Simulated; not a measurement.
**Alloy of Li2O and Li2S (18 of 32 O sites exchanged), 96 atoms**

Wanted: the relaxed alloy cell and its gap (PBEsol and HSE06).

Method: density functional theory, PAW datasets, plane waves.

## Step 1: The starting cell

96 atoms (64 Li, 14 O, 18 S); a = 10.366 Å, b = 10.366 Å, c = 10.366 Å, α = 90.00°, β = 90.00°, γ = 90.00°. All atoms were shaken off their sites by about 0.02 Å along each axis.

Plan of the steps: (2) PBEsol cell relaxation at the single k point (¼, ¼, ¼), on 7 threads of Arm Neoverse-V2; (3) HSE06 single point at the Γ point alone, on 7 threads of Arm Neoverse-V2.

## Step 2: PBEsol relaxation of the cell and the positions

in.yaml

```yaml
crystal:
  lattice:
    - [10.366089, 0.000000, 0.000000]
    - [0.000000, 10.366089, 0.000000]
    - [0.000000, 0.000000, 10.366089]
  atoms:
    - { symbol: Li, position: [0.374203, 0.120958, 0.121612] }
    - { symbol: Li, position: [0.376880, 0.125511, 0.623969] }
    - { symbol: Li, position: [0.377589, 0.622464, 0.124959] }
    - { symbol: Li, position: [0.377125, 0.625358, 0.622959] }
    - { symbol: Li, position: [0.876750, 0.129885, 0.124977] }
    - { symbol: Li, position: [0.875953, 0.125117, 0.626180] }
    - { symbol: Li, position: [0.875332, 0.625518, 0.126087] }
    - { symbol: Li, position: [0.874902, 0.626500, 0.621941] }
    - { symbol: Li, position: [0.125687, 0.372840, 0.123116] }
    - { symbol: Li, position: [0.123349, 0.372487, 0.623906] }
    - { symbol: Li, position: [0.126472, 0.877038, 0.124794] }
    - { symbol: Li, position: [0.123951, 0.873677, 0.626661] }
    - { symbol: Li, position: [0.625049, 0.376207, 0.125699] }
    - { symbol: Li, position: [0.625248, 0.378002, 0.626900] }
    - { symbol: Li, position: [0.625617, 0.874629, 0.123558] }
    - { symbol: Li, position: [0.624585, 0.875646, 0.625121] }
    - { symbol: Li, position: [0.124329, 0.123994, 0.373482] }
    - { symbol: Li, position: [0.128891, 0.125029, 0.876834] }
    - { symbol: Li, position: [0.125639, 0.627769, 0.372087] }
    - { symbol: Li, position: [0.124838, 0.625651, 0.877897] }
    - { symbol: Li, position: [0.625089, 0.122548, 0.370971] }
    - { symbol: Li, position: [0.624261, 0.122616, 0.877371] }
    - { symbol: Li, position: [0.626602, 0.626432, 0.373208] }
    - { symbol: Li, position: [0.622782, 0.627078, 0.875190] }
    - { symbol: Li, position: [0.125817, 0.124466, 0.123412] }
    - { symbol: Li, position: [0.122877, 0.126127, 0.623479] }
    - { symbol: Li, position: [0.124642, 0.625326, 0.126698] }
    - { symbol: Li, position: [0.126755, 0.627793, 0.627508] }
    - { symbol: Li, position: [0.622358, 0.123937, 0.124971] }
    - { symbol: Li, position: [0.622854, 0.126069, 0.624594] }
    - { symbol: Li, position: [0.626156, 0.625769, 0.122433] }
    - { symbol: Li, position: [0.622654, 0.626100, 0.626257] }
    - { symbol: Li, position: [0.378496, 0.374537, 0.372785] }
    - { symbol: Li, position: [0.376742, 0.370731, 0.874092] }
    - { symbol: Li, position: [0.374370, 0.871813, 0.375918] }
    - { symbol: Li, position: [0.379382, 0.876974, 0.877378] }
    - { symbol: Li, position: [0.873920, 0.371317, 0.373261] }
    - { symbol: Li, position: [0.875851, 0.376233, 0.874330] }
    - { symbol: Li, position: [0.877243, 0.872122, 0.377747] }
    - { symbol: Li, position: [0.878364, 0.875870, 0.878024] }
    - { symbol: Li, position: [0.373227, 0.375330, 0.122287] }
    - { symbol: Li, position: [0.374946, 0.373899, 0.624902] }
    - { symbol: Li, position: [0.375405, 0.873750, 0.128680] }
    - { symbol: Li, position: [0.374263, 0.872082, 0.627180] }
    - { symbol: Li, position: [0.875812, 0.377573, 0.123300] }
    - { symbol: Li, position: [0.875830, 0.373250, 0.623155] }
    - { symbol: Li, position: [0.874496, 0.875051, 0.124788] }
    - { symbol: Li, position: [0.873096, 0.874444, 0.626802] }
    - { symbol: Li, position: [0.376836, 0.124015, 0.374001] }
    - { symbol: Li, position: [0.375245, 0.125333, 0.873659] }
    - { symbol: Li, position: [0.370343, 0.626754, 0.375651] }
    - { symbol: Li, position: [0.371468, 0.625304, 0.871158] }
    - { symbol: Li, position: [0.876234, 0.123044, 0.377186] }
    - { symbol: Li, position: [0.874823, 0.124542, 0.877879] }
    - { symbol: Li, position: [0.874970, 0.628017, 0.373689] }
    - { symbol: Li, position: [0.875734, 0.628108, 0.874632] }
    - { symbol: Li, position: [0.124578, 0.377318, 0.377409] }
    - { symbol: Li, position: [0.121120, 0.374962, 0.874598] }
    - { symbol: Li, position: [0.126829, 0.872655, 0.376266] }
    - { symbol: Li, position: [0.122121, 0.871469, 0.872691] }
    - { symbol: Li, position: [0.626702, 0.374978, 0.376609] }
    - { symbol: Li, position: [0.624305, 0.374055, 0.872701] }
    - { symbol: Li, position: [0.624643, 0.875070, 0.374789] }
    - { symbol: Li, position: [0.628130, 0.876753, 0.872006] }
    - { symbol: O, position: [0.999773, 0.998834, 0.000685] }
    - { symbol: O, position: [0.001080, 0.000823, 0.499737] }
    - { symbol: O, position: [0.999602, 0.500923, 0.500812] }
    - { symbol: O, position: [0.502632, 0.501147, 0.998163] }
    - { symbol: O, position: [0.498824, 0.498983, 0.497937] }
    - { symbol: O, position: [0.249784, 0.251233, 0.498277] }
    - { symbol: O, position: [0.751064, 0.751354, 0.997477] }
    - { symbol: O, position: [0.749580, 0.751234, 0.500918] }
    - { symbol: O, position: [0.252739, 0.501556, 0.248852] }
    - { symbol: O, position: [0.747347, 0.998261, 0.249178] }
    - { symbol: O, position: [0.748247, 0.499489, 0.252837] }
    - { symbol: O, position: [0.000527, 0.751699, 0.753175] }
    - { symbol: O, position: [0.500625, 0.751946, 0.249078] }
    - { symbol: O, position: [0.500463, 0.748338, 0.749028] }
    - { symbol: S, position: [0.997423, 0.501041, 0.002470] }
    - { symbol: S, position: [0.501668, 0.995949, 0.000914] }
    - { symbol: S, position: [0.501808, 0.997724, 0.500014] }
    - { symbol: S, position: [0.248850, 0.248123, 0.001748] }
    - { symbol: S, position: [0.248232, 0.749523, 0.999225] }
    - { symbol: S, position: [0.254653, 0.751625, 0.499881] }
    - { symbol: S, position: [0.747673, 0.251668, 0.998055] }
    - { symbol: S, position: [0.747138, 0.251465, 0.501241] }
    - { symbol: S, position: [0.247548, 0.001231, 0.252447] }
    - { symbol: S, position: [0.249508, 0.000831, 0.748023] }
    - { symbol: S, position: [0.247396, 0.501529, 0.751409] }
    - { symbol: S, position: [0.751511, 0.999451, 0.750807] }
    - { symbol: S, position: [0.748342, 0.500985, 0.748415] }
    - { symbol: S, position: [0.002543, 0.250771, 0.248177] }
    - { symbol: S, position: [0.000435, 0.245509, 0.748499] }
    - { symbol: S, position: [0.997333, 0.748716, 0.248572] }
    - { symbol: S, position: [0.500080, 0.251655, 0.253617] }
    - { symbol: S, position: [0.500745, 0.247874, 0.749520] }
  symmetry: { detect: false }
kpoints:
  mp_grid: { grid: [1, 1, 1], shift: [0.25, 0.25, 0.25] }
hamiltonian:
  xc: pbesol
scf:
  occupations: { method: fermi_dirac, width: 0.01 }
relax:
  f_tol: 0.03
  max_steps: 80
  escape_saddle: false
  adjacent_minimum: "off"
  cell: { fix: [shape] }
output:
  forces: true
  eigenvalues: true
  populations: true
```

Command:

```
> dft run in.yaml --threads 7 --pin off --max-ram 13300MiB --runs-dir r --events-out ev --progress --plain
```

Only the run's report was kept, not its log:

```
                           item             value
                    plane waves             22983
                       k points                 1
                          bands               288
                      electrons               384
SCF iterations of the last step                 8
               free energy (eV)       -36879.4104
        E at zero smearing (eV)       -36879.4104
              Fermi energy (eV)             4.539
           largest force (eV/Å)  0.025 on atom 72
                 pressure (GPa)              0.02
```

Run time: 5.8 min. Hardware: 7 threads of Arm Neoverse-V2, shared host; peak memory 2.2 GiB.

The walk, one in 2 (solves on a freshly chosen basis count as rows, and their energies jump a little):

```
accepted step  energy change (eV)  largest force component (eV/Å)  SCF cycles  pressure (GPa)
            1               0.000                           1.518           8            3.90
            3              -8.846                           0.240           6            0.79
            5              -9.463                           0.090           7            0.14
            7              -9.723                           0.216           7           -0.03
            9              -9.886                           0.054           6           -0.03
           11              -9.964                           0.073           6            0.02
           13             -10.055                           0.060           6            0.00
           15             -10.157                           0.099           7            0.01
           17             -10.265                           0.029           9            0.00
           19             -10.281                           0.022           8            0.00
           21             -10.296                           0.024           8            0.00
           23             -10.389                           0.036           7            0.02
           25             -10.422                           0.095           6           -0.08
           27             -10.522                           0.062           6            0.04
           29             -10.546                           0.023           6            0.02
           30             -10.553                           0.023           8            0.02
```

Largest shifts, less the median shift:

```
atom  shift (Å)      dx      dy      dz
Li42      1.577  -1.028  -0.961   0.711
Li33      1.179   0.504  -0.153   1.055
Li57      1.017   0.867  -0.423  -0.321
Li40      0.980  -0.249   0.248   0.914
Li51      0.925  -0.465  -0.003  -0.800
Li23      0.902  -0.665  -0.228  -0.565
Li47      0.857  -0.565  -0.005   0.644
Li52      0.836  -0.213   0.496  -0.638
```

|  | before | after | change |
| --- | --- | --- | --- |
| a (Å) | 10.366 | 10.563 | +1.90 % |
| b (Å) | 10.366 | 10.563 | +1.90 % |
| c (Å) | 10.366 | 10.563 | +1.90 % |
| volume (Å³/atom) | 11.603 | 12.276 | +5.80 % |

Bond lengths by pair after relaxation (within a distance cut, which drops stretched bonds):

```
pair  count  mean (Å)  spread (Å)  least   most
Li–O     88     2.003       0.100  1.837  2.322
Li–S    144     2.410       0.070  2.260  2.640
```

Top filled level 2.680 eV, lowest empty level 6.398 eV: 3.72 eV apart at the single k point (¼, ¼, ¼).

## Step 3: HSE06 single point

in.yaml

```yaml
crystal:
  lattice:
    - [10.562861, 0.000000, 0.000000]
    - [0.000000, 10.562861, 0.000000]
    - [0.000000, 0.000000, 10.562861]
  atoms:
    - { symbol: Li, position: [0.379635, 0.136146, 0.134568] }
    - { symbol: Li, position: [0.380183, 0.113246, 0.611207] }
    - { symbol: Li, position: [0.417356, 0.636013, 0.068850] }
    - { symbol: Li, position: [0.405378, 0.584379, 0.569788] }
    - { symbol: Li, position: [0.883589, 0.109373, 0.130149] }
    - { symbol: Li, position: [0.902338, 0.093944, 0.613281] }
    - { symbol: Li, position: [0.853537, 0.655247, 0.110639] }
    - { symbol: Li, position: [0.895079, 0.625816, 0.580621] }
    - { symbol: Li, position: [0.116132, 0.395510, 0.134184] }
    - { symbol: Li, position: [0.121332, 0.377332, 0.572879] }
    - { symbol: Li, position: [0.094354, 0.893000, 0.105255] }
    - { symbol: Li, position: [0.102566, 0.866578, 0.614975] }
    - { symbol: Li, position: [0.606912, 0.409367, 0.121967] }
    - { symbol: Li, position: [0.618925, 0.400378, 0.608274] }
    - { symbol: Li, position: [0.599982, 0.844223, 0.151934] }
    - { symbol: Li, position: [0.608410, 0.856832, 0.669303] }
    - { symbol: Li, position: [0.115823, 0.113671, 0.390711] }
    - { symbol: Li, position: [0.119068, 0.110277, 0.890810] }
    - { symbol: Li, position: [0.102232, 0.574406, 0.375471] }
    - { symbol: Li, position: [0.113104, 0.634667, 0.844207] }
    - { symbol: Li, position: [0.639283, 0.120730, 0.373447] }
    - { symbol: Li, position: [0.629350, 0.125194, 0.882847] }
    - { symbol: Li, position: [0.565257, 0.605968, 0.318975] }
    - { symbol: Li, position: [0.571937, 0.621046, 0.841567] }
    - { symbol: Li, position: [0.115654, 0.125569, 0.117734] }
    - { symbol: Li, position: [0.132252, 0.113630, 0.599308] }
    - { symbol: Li, position: [0.136197, 0.620496, 0.134937] }
    - { symbol: Li, position: [0.108179, 0.617473, 0.614355] }
    - { symbol: Li, position: [0.644071, 0.109348, 0.152552] }
    - { symbol: Li, position: [0.641131, 0.123592, 0.631564] }
    - { symbol: Li, position: [0.641603, 0.626606, 0.092549] }
    - { symbol: Li, position: [0.655930, 0.631323, 0.554534] }
    - { symbol: Li, position: [0.427858, 0.361151, 0.471902] }
    - { symbol: Li, position: [0.395686, 0.414846, 0.897592] }
    - { symbol: Li, position: [0.403180, 0.846011, 0.355556] }
    - { symbol: Li, position: [0.393979, 0.878512, 0.870437] }
    - { symbol: Li, position: [0.922736, 0.384086, 0.408477] }
    - { symbol: Li, position: [0.871610, 0.379736, 0.872838] }
    - { symbol: Li, position: [0.912068, 0.860801, 0.433162] }
    - { symbol: Li, position: [0.856397, 0.900463, 0.963831] }
    - { symbol: Li, position: [0.348619, 0.403068, 0.159885] }
    - { symbol: Li, position: [0.279189, 0.284109, 0.691488] }
    - { symbol: Li, position: [0.366538, 0.857463, 0.129084] }
    - { symbol: Li, position: [0.382940, 0.847381, 0.634434] }
    - { symbol: Li, position: [0.845421, 0.409329, 0.153510] }
    - { symbol: Li, position: [0.891821, 0.395161, 0.626332] }
    - { symbol: Li, position: [0.822594, 0.875747, 0.185036] }
    - { symbol: Li, position: [0.863714, 0.823478, 0.656196] }
    - { symbol: Li, position: [0.361032, 0.131744, 0.389072] }
    - { symbol: Li, position: [0.378377, 0.128890, 0.881443] }
    - { symbol: Li, position: [0.327964, 0.627590, 0.299149] }
    - { symbol: Li, position: [0.352912, 0.673357, 0.809968] }
    - { symbol: Li, position: [0.876254, 0.098150, 0.372200] }
    - { symbol: Li, position: [0.893647, 0.121718, 0.891464] }
    - { symbol: Li, position: [0.814029, 0.639861, 0.349220] }
    - { symbol: Li, position: [0.890724, 0.655873, 0.838928] }
    - { symbol: Li, position: [0.208265, 0.338390, 0.346246] }
    - { symbol: Li, position: [0.125329, 0.387553, 0.873259] }
    - { symbol: Li, position: [0.128936, 0.879573, 0.381237] }
    - { symbol: Li, position: [0.086784, 0.866751, 0.848442] }
    - { symbol: Li, position: [0.651726, 0.411123, 0.365880] }
    - { symbol: Li, position: [0.623982, 0.397285, 0.886585] }
    - { symbol: Li, position: [0.691845, 0.887040, 0.409248] }
    - { symbol: Li, position: [0.634340, 0.846266, 0.910446] }
    - { symbol: O, position: [0.995719, 0.014994, 0.006295] }
    - { symbol: O, position: [0.015182, 0.995721, 0.497740] }
    - { symbol: O, position: [0.002259, 0.498749, 0.512955] }
    - { symbol: O, position: [0.522916, 0.516369, 0.988879] }
    - { symbol: O, position: [0.540168, 0.511945, 0.480675] }
    - { symbol: O, position: [0.252869, 0.234939, 0.505959] }
    - { symbol: O, position: [0.740774, 0.781474, 0.047872] }
    - { symbol: O, position: [0.781358, 0.752223, 0.499047] }
    - { symbol: O, position: [0.222521, 0.495138, 0.245525] }
    - { symbol: O, position: [0.750243, 0.007174, 0.272909] }
    - { symbol: O, position: [0.720075, 0.529489, 0.231885] }
    - { symbol: O, position: [0.008130, 0.740035, 0.725788] }
    - { symbol: O, position: [0.470661, 0.727209, 0.220096] }
    - { symbol: O, position: [0.495097, 0.765699, 0.768713] }
    - { symbol: S, position: [0.987043, 0.520294, 0.994917] }
    - { symbol: S, position: [0.505378, 0.997779, 0.016374] }
    - { symbol: S, position: [0.514415, 0.980396, 0.500755] }
    - { symbol: S, position: [0.253462, 0.266033, 0.004066] }
    - { symbol: S, position: [0.239312, 0.751810, 0.984437] }
    - { symbol: S, position: [0.255747, 0.731230, 0.487693] }
    - { symbol: S, position: [0.750057, 0.256055, 0.013763] }
    - { symbol: S, position: [0.764838, 0.254889, 0.501049] }
    - { symbol: S, position: [0.248170, 0.000377, 0.249561] }
    - { symbol: S, position: [0.247434, 0.995585, 0.746178] }
    - { symbol: S, position: [0.259449, 0.497903, 0.728584] }
    - { symbol: S, position: [0.765273, 0.981083, 0.768526] }
    - { symbol: S, position: [0.747070, 0.528044, 0.738843] }
    - { symbol: S, position: [0.003413, 0.253735, 0.259163] }
    - { symbol: S, position: [0.014558, 0.247921, 0.742105] }
    - { symbol: S, position: [0.991289, 0.749897, 0.257774] }
    - { symbol: S, position: [0.494454, 0.271313, 0.270303] }
    - { symbol: S, position: [0.499326, 0.257998, 0.743152] }
kpoints:
  mp_grid: { grid: [1, 1, 1] }
hamiltonian:
  xc: hse06
scf:
  occupations: { method: fermi_dirac, width: 0.01 }
output:
  forces: true
  eigenvalues: true
  populations: true
  eigenstates: { kpoints: [[0, 0, 0]], e_range: [-6.0, 6.0], localisation: true }
```

Command:

```
> dft run in.yaml --threads 7 --pin off --max-ram 13300MiB --runs-dir r --events-out ev --progress --plain
```

Only the run's report was kept, not its log:

```
                   item             value
            plane waves             22983
               k points                 1
                  bands               288
              electrons               384
         SCF iterations                14
   outer exchange loops                 2
       free energy (eV)       -37403.0823
E at zero smearing (eV)       -37403.0823
      Fermi energy (eV)             4.298
   largest force (eV/Å)  0.080 on atom 56
```

Run time: 3.4 min. Hardware: 7 threads of Arm Neoverse-V2, shared host; peak memory 6.3 GiB.

Spacing of the frontier levels at the Γ point alone: 4.46 eV (2.070 to 6.527 eV).

The states next to the gap (eigenstates.tsv), from the top filled level:

```
level (eV)  spin  filling  atoms sharing it  main element  its share
     -0.19  both     2.00              18.0             S       0.74
     -0.14  both     2.00              13.9             S       0.73
     -0.04  both     2.00              17.2             S       0.73
      0.00  both     2.00              20.1             S       0.74
      4.46  both     0.00              79.7            Li       0.78
      4.53  both     0.00              72.2            Li       0.78
      4.65  both     0.00              78.9            Li       0.77
      4.70  both     0.00              57.6            Li       0.77
```

The largest force by HSE06 is only 0.08 eV/Å (on Li56), so the positions lie close to this level's own in this cell.

## Step 4: Outcome

```
             level                     time   k points  top filled to lowest empty (eV)
PBEsol, relaxation  5.8 min (7 CPU threads)  (¼, ¼, ¼)                             3.72
             HSE06  3.4 min (7 CPU threads)          Γ                             4.46
```

| quantity | value |
| --- | --- |
| relaxation | 30 recorded steps, 10.55 eV gained |
| largest shift | 1.58 Å (Li42) |
| relaxed cell | a = 10.563 Å, b = 10.563 Å, c = 10.563 Å, α = 90.00°, β = 90.00°, γ = 90.00° |
| mean bonds | Li–O 2.003, Li–S 2.410 Å |

**Reading.** The relaxation lowers the energy by 10.55 eV; the largest shift is 1.58 Å (Li42), while the volume changes by +5.8 %. The mean lengths of the listed bonds run from Li–O 2.00 Å to Li–S 2.41 Å. Rows on different k points differ by sampling as well as by level. With one k point the spacing samples only the states that fold onto it, so it can exceed the gap over the zone.
